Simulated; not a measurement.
# TaGe2: what a guessed cell relaxes into

The task: take a trial cell of TaGe2 to zero force and stress.

Computed with an electronic-structure code (DFT PBE, scalar-relativistic, plane waves, PAW, unless a step's input says otherwise).

**1. The starting structure**

The structure is trigonal, space group P-3m1 (No. 164). The conventional cell has a = 4.487 Å, b = 4.487 Å, c = 3.116 Å, α = 90.00°, β = 90.00°, γ = 120.00°. Around Ta (site symmetry -3m) lie 12 Ge at 2.92 to 3.14 Å and 2 Ta at 3.12 Å. Around Ge (site symmetry 3m) lie 3 Ge at 2.63 Å and 3 Ta at 2.92 Å.

Coordinates:

```
CELL_PARAMETERS angstrom
4.48724 0.00000 0.00000
-2.24362 3.88606 0.00000
0.00000 0.00000 3.11646
ATOMIC_POSITIONS crystal
Ta 0.00000 0.00000 0.00000
Ge 0.33333 0.66667 0.43000
Ge 0.66667 0.33333 0.57000
```

Recipe of the guess: species swapped into a database cell of SmCd2 (P-3m1, No. 164), with Ta on the Sm sites and Ge on the Cd sites. The dimensions are guesses.

**2. Probe: one point on a coarse mesh**

The input, input.yaml:

```yaml
crystal:
  lattice:
    - [4.48724003, 0.0, 0.0]
    - [-2.24362001, 3.88606386, 0.0]
    - [0.0, 0.0, 3.11646453]
  atoms:
    - { symbol: Ta, position: [0.0, 0.0, 0.0] }
    - { symbol: Ge, position: [0.33333333, 0.66666667, 0.43000001] }
    - { symbol: Ge, position: [0.66666667, 0.33333333, 0.56999999] }
basis:
  ecutwfc: 420
kpoints:
  mp_grid: { grid: [6, 6, 6] }
hamiltonian:
  xc: pbe
scf:
  occupations: { method: gaussian, width: 0.1 }
  lower_state_search: "off"
output:
  forces: true
  stress: true
  eigenvalues: true
```

Command:

```console
> dft run input.yaml --threads 1 --pin off --max-ram 2560MiB --backend cpu --events-out ev --progress --plain --runs-dir out
```

The log of the run, shortened:

```text
Warning: RAYON_NUM_THREADS=1 ignored (pool sized by the plan → 1); use --threads N
[...]
Pseudopotentials: kind: paw
Pseudopotential: Ta, paw, valence charge 13, recommended cutoff 420 eV (normal), Ta.paw
Pseudopotential: Ge, paw, valence charge 14, recommended cutoff 420 eV (normal), Ge.paw
Functional definition: PBE
[...]
Crystal: 3 atoms, lattice volume = 54.344 Å³
Basis set: ecut = 420 eV, 1061 PW (Γ), exchange–correlation on 60×60×48 points (8 copies of the dense FFT grid, shifted against one another)
Bands: 25, of which v1, the nominal top of the filled ones, is band 21 counted from 1 (20 counted from 0)
Symmetry: 12 space group operations
Space group: P-3m1 (ITA 164), of the structure as read, at distance tolerance 3.8e-5 Å
[...]
SCF iter   6: F=-18520.962605 eV  HF=-18520.962605 eV  |F-HF|=2.66e-8  |Δ(HF+E_count)|=   3.34e-7  Δρ=1.19e-5  dr2=7.07e-8  ethr=2.44e-10  ⟨swp⟩=3.7  Hψ=3504  notcnv=0
[...]
SCF converged after 6 iterations
Free energy (F): -18520.962605 eV
[...]
E sigma→0 (E₀):  -18520.958202 eV
Entropy (-TS):   -0.008807 eV (-2.936 meV/atom)
Fermi energy:    14.397798 eV
[...]
--- Forces (eV/Å), atoms counted from 1 ---
  atom   1  Ta    -0.00000000    -0.00000000     0.00000000
  atom   2  Ge     0.00000000     0.00000000    -0.26011541
  atom   3  Ge    -0.00000000    -0.00000000     0.26011541
[...]
--- Stress (GPa, compression-positive) ---
        1.606032      -0.000000      -0.000000
       -0.000000       1.606032      -0.000000
       -0.000000      -0.000000     -17.008648
  P = ⅓ Tr σ = -4.5989 GPa (-45.989 kbar)
--- Band table (eV; the first three rows and the last of 34) ---
[... band rows left out ...]
[...]
```

It took 0.83 s on 1 thread of AMD EPYC 9R45 (Zen 5), shared host; peak memory 0.38 GiB.

From the probe: pressure -4.6 GPa, largest force 0.26 eV/Å, gap on this mesh none (metal). A cheap, loose relaxation comes first.

(Part 1 of 4 ends here.)
